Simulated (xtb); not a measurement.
# GFN2-xTB run of C2H9BSi (SMILES BC(C)[SiH3])

We compute a geometry optimisation of C2H9BSi. 

The results are computed with xtb 6.7.1.

1 further run of the same task is left out (set aside as unsound or not needed).

### 1 The molecule

The species is C2H9BSi (13 atoms), meant as a singlet with charge 0. SMILES: `BC(C)[SiH3]`. All atoms were displaced at random from a relaxed shape. The run starts from this shape.

Bond lengths: B1–C2 1.425 Å, C2–C3 1.525 Å, C2–Si4 1.854 Å, B1–H5 1.164 Å, B1–H6 1.119 Å, C2–H7 1.146 Å, C3–H8 0.994 Å, C3–H9 1.210 Å, C3–H10 0.999 Å, Si4–H11 1.491 Å, Si4–H12 1.550 Å, Si4–H13 1.515 Å. Some angles: B1–C2–C3 118.2°, B1–C2–Si4 106.9°, C3–C2–Si4 108.8°, B1–C2–H7 117.2°, C3–C2–H7 103.9°, Si4–C2–H7 100.2°, C2–B1–H5 119.4°, C2–B1–H6 120.6°, C2–C3–H8 117.9°, C2–C3–H9 111.8°.

### 2 A structure relaxation at GFN2-xTB

xcontrol reads:

```
$chrg 0
$spin 0
$opt
   engine=lbfgs
$end
```

mol.xyz reads:

```xyz
13
C2H9BSi
B     -0.81013000     1.08786000    -0.87183000
C      0.25952000     0.34518000    -0.29366000
C      0.73132000     0.73010000     1.10413000
Si    -0.26563000    -1.43265000    -0.27896000
H     -0.92895000     1.11174000    -2.02932000
H     -1.48603000     1.70700000    -0.22988000
H      1.22885000     0.26601000    -0.89902000
H      1.25450000     1.56917000     1.20303000
H      1.63356000     0.02009000     1.48612000
H      0.00397000     0.59947000     1.77636000
H     -0.53150000    -1.89219000    -1.67241000
H     -1.53912000    -1.67106000     0.57209000
H      0.78404000    -2.36946000     0.28344000
```

Run with:

```console
xtb mol.xyz --gfn2 --opt tight --input xcontrol > out.txt
```

Standard output:

```text
* xtb version 6.7.1
[...]
          :  # basis functions                  31          :
[...]
          :  # electrons                        24          :
[...]
          :  Hamiltonian                  GFN2-xTB          :
[...]
          :  net charge                          0          :
          :  unpaired electrons                  0          :
[...]
   *** convergence criteria satisfied after 14 iterations ***
[...]
   *** GEOMETRY OPTIMIZATION CONVERGED AFTER 10 CYCLES ***
[...]
   *** convergence criteria satisfied after 3 iterations ***
[...]
         ::                     SUMMARY                     ::
         :::::::::::::::::::::::::::::::::::::::::::::::::::::
         :: total energy             -11.814605379840 Eh    ::
         :: gradient norm              0.000394909871 Eh/a0 ::
         :: HOMO-LUMO gap              4.037141439940 eV    ::
         ::.................................................::
         :: SCC energy               -11.970707223970 Eh    ::
         :: -> isotropic ES            0.033834968755 Eh    ::
         :: -> anisotropic ES          0.006915676176 Eh    ::
         :: -> anisotropic XC          0.004214541626 Eh    ::
         :: -> dispersion             -0.007492869148 Eh    ::
         :: repulsion energy           0.156101844130 Eh    ::
         :: add. restraining           0.000000000000 Eh    ::
         :: total charge               0.000000000000 e     ::
         :::::::::::::::::::::::::::::::::::::::::::::::::::::
[...]
        12        2.0000           -0.3847201             -10.4688 (HOMO)
        13                         -0.2363579              -6.4316 (LUMO)
[...]
     #   Z          covCN         q      C6AA      α(0)
     1   5 B        2.852     0.225    17.882     7.061
     2   6 C        3.671    -0.181    24.329     7.070
     3   6 C        3.771    -0.099    22.425     6.748
     4  14 Si       3.716     0.473    97.764    18.932
     5   1 H        0.939    -0.117     6.172     3.884
     6   1 H        0.939    -0.111     5.970     3.820
     7   1 H        0.924     0.019     2.755     2.596
     8   1 H        0.925     0.028     2.617     2.530
     9   1 H        0.925     0.020     2.738     2.587
    10   1 H        0.925     0.025     2.656     2.549
    11   1 H        0.918    -0.098     5.487     3.663
    12   1 H        0.918    -0.094     5.346     3.616
    13   1 H        0.917    -0.090     5.222     3.574
[...]
     #   Z sym  total        # sym  WBO       # sym  WBO       # sym  WBO
 ---------------------------------------------------------------------------
     1   5 B    3.233 --     2 C    1.136     6 H    0.979     5 H    0.979
     2   6 C    3.968 --     1 B    1.136     3 C    1.019     7 H    0.959
                             4 Si   0.780
     3   6 C    3.997 --     2 C    1.019    10 H    0.991     9 H    0.990
                             8 H    0.984
     4  14 Si   3.555 --    12 H    0.897    11 H    0.895    13 H    0.888
                             2 C    0.780
     5   1 H    0.986 --     1 B    0.979
     6   1 H    0.988 --     1 B    0.979
     7   1 H    1.000 --     2 C    0.959
     8   1 H    0.999 --     3 C    0.984
     9   1 H    1.000 --     3 C    0.990
    10   1 H    0.999 --     3 C    0.991
[...]
molecular dipole:
                 x           y           z       tot (Debye)
 q only:        0.067      -0.529       0.070
   full:        0.190      -0.217       0.112       0.785
molecular quadrupole (traceless):
[...]
          | TOTAL ENERGY              -11.814605379840 Eh   |
          | GRADIENT NORM               0.000394909871 Eh/α |
          | HOMO-LUMO GAP               4.037141439940 eV   |
           -------------------------------------------------
[...]
```

Standard error:

```text
normal termination of xtb
```

It took 0.066 s on 1 thread of AMD EPYC 9R45 (Zen 5), shared host.

Step by step:

| step | energy from the first frame kept (eV) |
| --- | --- |
| 0 | 0.0000 |
| 1 | -0.9749 |
| 2 | -1.1141 |
| 3 | -1.1215 |
| 4 | -1.1226 |
| 5 | -1.1230 |
| 6 | -1.1231 |
| 7 | -1.1233 |
| 8 | -1.1233 |
| 9 | -1.1234 |
| 10 | -1.1234 |
| 11 | -1.1234 |

After the run. Bond lengths: B1–C2 1.545 Å, C2–C3 1.530 Å, C2–Si4 1.929 Å, B1–H5 1.171 Å, B1–H6 1.171 Å, C2–H7 1.094 Å, C3–H8 1.089 Å, C3–H9 1.090 Å, C3–H10 1.088 Å, Si4–H11 1.463 Å, Si4–H12 1.465 Å, Si4–H13 1.467 Å. Some angles: B1–C2–C3 117.2°, B1–C2–Si4 103.7°, C3–C2–Si4 109.3°, B1–C2–H7 112.7°, C3–C2–H7 108.6°, Si4–C2–H7 104.6°, C2–B1–H5 120.1°, C2–B1–H6 120.6°, C2–C3–H8 110.2°, C2–C3–H9 111.7°.

### 3 Summary of results

Level: GFN2-xTB.

```
                      quantity          value
       total energy at the end   -11.81461 Eh
                 dipole moment         0.79 D
                   HOMO energy      -10.47 eV
                   LUMO energy       -6.43 eV
                 HOMO–LUMO gap        4.04 eV
             dispersion energy  -19.67 kJ/mol
mean polarisability (D4 model)     68.6 bohr³
```

In words: At the final geometry: Bond lengths: B1–C2 1.545 Å, C2–C3 1.530 Å, C2–Si4 1.929 Å, B1–H5 1.171 Å, B1–H6 1.171 Å, C2–H7 1.094 Å, C3–H8 1.089 Å, C3–H9 1.090 Å, C3–H10 1.088 Å, Si4–H11 1.463 Å, Si4–H12 1.465 Å, Si4–H13 1.467 Å. Some angles: B1–C2–C3 117.2°, B1–C2–Si4 103.7°, C3–C2–Si4 109.3°, B1–C2–H7 112.7°, C3–C2–H7 108.6°, Si4–C2–H7 104.6°, C2–B1–H5 120.1°, C2–B1–H6 120.6°, C2–C3–H8 110.2°, C2–C3–H9 111.7°. Mulliken charges run from -0.18 on C2 to +0.47 on Si4.
